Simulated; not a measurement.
# HfSnSe4: further runs on a relaxed guess, part 2 of 4

Aim: for this structure of HfSnSe4, see how the gap depends on the functional and compute the optical spectrum.

DFT PBE, scalar-relativistic, plane waves, PAW. The steps go on from the part before.

## 5. Eigenvalues a small step from each edge (r2SCAN)

Contents of input.yaml:

```yaml
crystal:
  lattice:
    - [3.8207073603, 0.0, 0.0]
    - [-1.9103536801, 3.3088296344, 0.0]
    - [0.0, 0.0, 14.1091997]
  atoms:
    - { symbol: Hf, position: [0.0, 0.0, 0.5] }
    - { symbol: Sn, position: [0.0, 0.0, 0.0] }
    - { symbol: Se, position: [0.6666666667, 0.3333333333, 0.885802] }
    - { symbol: Se, position: [0.6666666667, 0.3333333333, 0.389763] }
    - { symbol: Se, position: [0.3333333333, 0.6666666667, 0.610237] }
    - { symbol: Se, position: [0.3333333333, 0.6666666667, 0.114198] }
basis:
  ecutwfc: 500
kpoints:
  mp_grid: { grid: [12, 12, 4] }
hamiltonian:
  xc: r2scan
scf:
  occupations: { method: gaussian, width: 0.02 }
output:
  forces: false
  stress: false
  eigenvalues: true
  eigenstates:
    kpoints:
      - [0.0, 0.0, 0.5]
      - [0.012161689, -0.006080845, 0.5]
      - [-0.012161689, 0.006080845, 0.5]
      - [0.0, 0.010532332, 0.5]
      - [0.0, -0.010532332, 0.5]
      - [0.0, 0.0, 0.544910978]
      - [0.0, 0.0, 0.455089022]
      - [0.008599613, 0.003147677, 0.5]
      - [-0.008599613, -0.003147677, 0.5]
      - [0.008599613, -0.004299806, 0.531756857]
      - [-0.008599613, 0.004299806, 0.468243143]
      - [0.0, 0.007447483, 0.531756857]
      - [0.0, -0.007447483, 0.468243143]
      - [0.007021555, 0.002570067, 0.525929365]
      - [-0.007021555, -0.002570067, 0.474070635]
      - [0.0, 0.5, 0.0]
      - [0.012161689, 0.493919155, 0.0]
      - [-0.012161689, 0.506080845, 0.0]
      - [0.0, 0.510532332, 0.0]
      - [0.0, 0.489467668, 0.0]
      - [0.0, 0.5, 0.044910978]
      - [0.0, 0.5, -0.044910978]
      - [0.008599613, 0.503147677, 0.0]
      - [-0.008599613, 0.496852323, 0.0]
      - [0.008599613, 0.495700194, 0.031756857]
      - [-0.008599613, 0.504299806, -0.031756857]
      - [0.0, 0.507447483, 0.031756857]
      - [0.0, 0.492552517, -0.031756857]
      - [0.007021555, 0.502570067, 0.025929365]
      - [-0.007021555, 0.497429933, -0.025929365]
    e_range: [-2.255244, 2.255244]
checkpoint:
  read: start.run
  write: ck
  compress: false
  write_wavefunctions: false
  write_every: 100000
```

Run with:

```sh
dft run input.yaml --threads 4 --pin off --max-ram 8192MiB --backend cpu --events-out ev --progress --plain --runs-dir out
```

Log:

```text
Warning: RAYON_NUM_THREADS=4 ignored (pool sized by the plan → 4); use --threads N
Engine: dft, x86_64-unknown-linux-gnu
Pseudopotentials: kind: paw
Pseudopotential: Hf, paw, valence charge 26, recommended cutoff 500 eV (meta_gga), Hf.paw
Pseudopotential: Sn, paw, valence charge 14, recommended cutoff 500 eV (meta_gga), Sn.paw
Pseudopotential: Se, paw, valence charge 16, recommended cutoff 500 eV (meta_gga), Se.paw
Functional definition: r2SCAN
  parameter k0 = 0.174
  parameter k1 = 0.065
  parameter a1 = 4.9479
  exchange = r2scan_x(k0 = k0, k1 = k1, a1 = a1)
  correlation = r2scan_c
Crystal: 6 atoms, lattice volume = 178.369 Å³
Basis set: ecut = 500 eV, 4473 PW (Γ), exchange–correlation on 120×120×432 points (64 copies of the dense FFT grid, shifted against one another)
Bands: 63, of which v1, the nominal top of the filled ones, is band 52 counted from 1 (51 counted from 0)
Symmetry: 12 space group operations
Space group: P-3m1 (ITA 164), of the structure as read, at distance tolerance 5.6e-5 Å
k-points: 69 of 576
Non-local potential: Hf, projectors of the file, l = 0: 3, l = 1: 2, l = 2: 2, l = 3: 3
Non-local potential: Sn, projectors of the file, l = 0: 2, l = 1: 2, l = 2: 2, l = 3: 2
Non-local potential: Se, projectors of the file, l = 0: 2, l = 1: 2, l = 2: 3, l = 3: 1
PAW form: soft (Blöchl's): semilocal exchange-correlation on the pseudo side does not see the compensation charge
PAW frozen core: Hf, regenerated for the run's functional (the file was generated under x = pbe(κ = 0.804, μ = 0.2195149727645171), c = pbe(β = 0.06672455060314922))
PAW frozen core: Sn, regenerated for the run's functional (the file was generated under x = pbe(κ = 0.804, μ = 0.2195149727645171), c = pbe(β = 0.06672455060314922))
PAW frozen core: Se, regenerated for the run's functional (the file was generated under x = pbe(κ = 0.804, μ = 0.2195149727645171), c = pbe(β = 0.06672455060314922))
PAW one-centre angular grid: Hf, 974 points (default); XC on 160 Gauss nodes
PAW one-centre angular grid: Sn, 590 points (default); XC on 249 of its mesh's 2787 points in the sphere
PAW one-centre angular grid: Se, 590 points (default); XC on 160 Gauss nodes
Initial density: read from a saved state, or passed on in memory by an earlier SCF of this step, an earlier step, the calling program or the single point that the run made first
Stability of the state it starts from, as read at its close in the unpolarized treatment: not read negative (Ritz values of 1 − χ₀K, real part plus size of imaginary part, from 0.96 to 1.1, by its mixing steps under the symmetry group of the SCF that read it)
Initial wavefunctions: pseudopotential atomic-orbital guess
Functional: x = r2scan, c = r2scan; τ floored in thin density (d = 2e-4 eV/Å³)
iter 1 solved again at ethr=4.05e-8 eV; its pass at ethr=3.10e-3 eV (dr2=4.21e-5 eV) is discarded
SCF iter   1: F=—  HF=-43690.096050 eV  |F-HF|=—  |Δ(HF+E_count)|=         —  Δρ=4.56e-6  dr2=6.56e-8  dr2_τ=2.47e-9  ethr=4.05e-8  ⟨swp⟩=4.0  Hψ=28896  notcnv=0
preconditioner: auto → Resta (q_TF=auto, 2.494 Å⁻¹)  ε∞=3.0  [insulator: Δε(μ)=0.755 eV  Ē_g=14.658 eV  σ=0.020 eV  W_gap=1.00  n_scr=52 (ndim 8)  ℏωp=20.8 eV  f_vac=0.218  D(μ)=0.00/eV (n_scr^D=0)  ε∞_Penn≈3.0]
SCF iter   2: F=-43690.096050 eV  HF=-43690.096050 eV  |F-HF|=3.06e-8  |Δ(HF+E_count)|=   1.22e-8  Δρ=3.25e-6  dr2=2.81e-8  dr2_τ=6.04e-10  ethr=6.31e-11  ⟨swp⟩=5.4  Hψ=14246  notcnv=0
SCF 1 converged in 2 iterations: F = -43690.096050 eV  dr2 = 2.81e-8
NSCF: frozen V_eff on 30 k-points
SCF converged after 2 iterations
Free energy (F): -43690.096050 eV
Harris-Foulkes:  -43690.096050 eV  (|F-HF|=3.06e-8)
Internal energy: -43690.096050 eV  (E = F + TS)
E sigma→0 (E₀):  -43690.096050 eV
Fermi energy:    7.277991 eV
--- Per-component energies (eV) ---
  E_band       = -2071.640857
  E_kinetic    = 1079.598107
  E_local      = -22623.136785  (includes V_loc(G=0)·N_el)
  E_nonlocal   = -3662.372687
  E_hartree    = 11013.867707
  E_xc         = -1048.210751
  E_vxc        = -816.502651  (∫ρ·V_xc dr)
  E_paw        = -18814.638149  (= ΣΔE_a)
  E_vpaw       = 1881.480603  (= ΣTr[D̂ρ^β])
  E_aug_tail   = -0.000839  (compensation charges beyond the density's cutoff)
  E_vtau       = 41.558909  (kinetic-family band-sum trace: ∫τ·v_τ [+ j·A + Jᵃ·Aᵃ] dr)
  E_ewald      = -9629.200413
  E_core_change = -6.002239  (= ΣΔE_core)
  E_smearing   = -0.000000  (= −TS)
  E_closure    = 0.000000  (closes the sum)
  Σ components = -43690.096050   (vs F -43690.096050, Δ=0.00e0)
--- Band table (eV; the first three rows and the last of 69) ---
  k-point 0: bands = ["-57.4455", "-40.7847", "-40.7847", "-40.7847", "-40.7847", "-40.7642", "-40.7642", "-40.7639", "-40.7639", "-40.7546", "-40.7545", "-40.5259", "-40.5259", "-40.5255", "-40.5255", "-40.5185", "-40.5185", "-40.5181", "-40.5181", "-40.5158", "-40.5156", "-25.4045", "-25.3396", "-25.3396", "-15.2103", "-15.2103", "-15.1637", "-15.1561", "-15.1561", "-7.3202", "-6.6392", "-6.0398", "-5.9786", "-5.8829", "-5.8637", "-5.8637", "-5.8599", "-5.8599", "-5.8545", "-5.3646", "0.9268", "2.6960", "4.3575", "4.3575", "5.1512", "6.2113", "6.2113", "6.2308", "6.6055", "6.6055", "6.8996", "6.8996", "8.6069", "8.7633", "8.7633", "9.4036", "10.3655", "11.7056", "11.7056", "12.2314", "12.2314", "12.3929", "12.8376"]
  k-point 1: bands = ["-57.4455", "-40.7847", "-40.7847", "-40.7847", "-40.7847", "-40.7642", "-40.7642", "-40.7639", "-40.7639", "-40.7546", "-40.7545", "-40.5259", "-40.5259", "-40.5255", "-40.5255", "-40.5185", "-40.5185", "-40.5181", "-40.5181", "-40.5158", "-40.5156", "-25.4045", "-25.3396", "-25.3396", "-15.2103", "-15.2103", "-15.1637", "-15.1561", "-15.1561", "-7.3200", "-6.6403", "-6.0367", "-5.9798", "-5.8829", "-5.8637", "-5.8637", "-5.8599", "-5.8599", "-5.8545", "-5.3656", "0.9320", "2.6749", "4.3575", "4.3575", "5.2675", "6.0862", "6.2114", "6.2114", "6.6051", "6.6051", "6.8999", "6.8999", "8.6920", "8.7633", "8.7633", "9.3778", "10.3613", "11.7039", "11.7039", "12.2336", "12.2336", "12.3921", "12.8370"]
  k-point 2: bands = ["-57.4455", "-40.7847", "-40.7847", "-40.7847", "-40.7847", "-40.7642", "-40.7642", "-40.7639", "-40.7639", "-40.7546", "-40.7545", "-40.5259", "-40.5259", "-40.5255", "-40.5255", "-40.5185", "-40.5185", "-40.5181", "-40.5181", "-40.5158", "-40.5156", "-25.4045", "-25.3396", "-25.3396", "-15.2103", "-15.2103", "-15.1637", "-15.1561", "-15.1561", "-7.3198", "-6.6414", "-6.0336", "-5.9811", "-5.8829", "-5.8637", "-5.8637", "-5.8599", "-5.8599", "-5.8545", "-5.3666", "0.9372", "2.6542", "4.3575", "4.3575", "5.4402", "5.8878", "6.2115", "6.2115", "6.6047", "6.6047", "6.9003", "6.9003", "8.7633", "8.7633", "8.7812", "9.3452", "10.3569", "11.7022", "11.7022", "12.2358", "12.2358", "12.3913", "12.8364"]
  k-point 68: bands = ["-57.4421", "-40.7844", "-40.7843", "-40.7843", "-40.7843", "-40.7643", "-40.7642", "-40.7642", "-40.7639", "-40.7541", "-40.7541", "-40.5257", "-40.5255", "-40.5255", "-40.5250", "-40.5183", "-40.5182", "-40.5182", "-40.5180", "-40.5153", "-40.5153", "-25.4163", "-25.4163", "-25.3769", "-15.2232", "-15.2232", "-15.1596", "-15.1596", "-15.1332", "-5.9317", "-5.9317", "-5.8760", "-5.8702", "-5.8651", "-5.8651", "-5.8542", "-5.3746", "-5.3746", "-5.3181", "-5.3181", "-0.4999", "2.9555", "2.9555", "2.9700", "3.3127", "3.3986", "3.3986", "4.8322", "4.8602", "4.8602", "5.7404", "5.7404", "8.6767", "9.4386", "10.1879", "10.1879", "11.9173", "11.9173", "12.6045", "12.6045", "13.4741", "14.4021", "15.0674"]
```

Wall time 9.6 s (4 threads of Intel Xeon 6975P-C (Granite Rapids), shared host); peak memory 1.4 GiB.

The search puts the valence top at k = (0.000, 0.000, 0.500) and the conduction bottom at (0.000, 0.500, 0.000), 0.76 eV apart.

Curvature masses (electron masses; step 0.02 1/Å; n/a where the band is flat or the point is no extremum):

```
 carrier  band     x     y     z  [110]  [101]  [011]  [111]
    hole    52  0.38  0.38   n/a   0.38   0.76   0.77   0.57
    hole    51  0.14  0.14   n/a   0.14   0.28   0.28   0.21
electron    53  0.22  0.69  1.99   0.33   0.39   1.18   0.48
```

Spin-orbit coupling is left out. With atoms this heavy it splits and remixes the bands at the edges, so these masses, of holes above all, would change.

(Continued in part 3 of 4.)
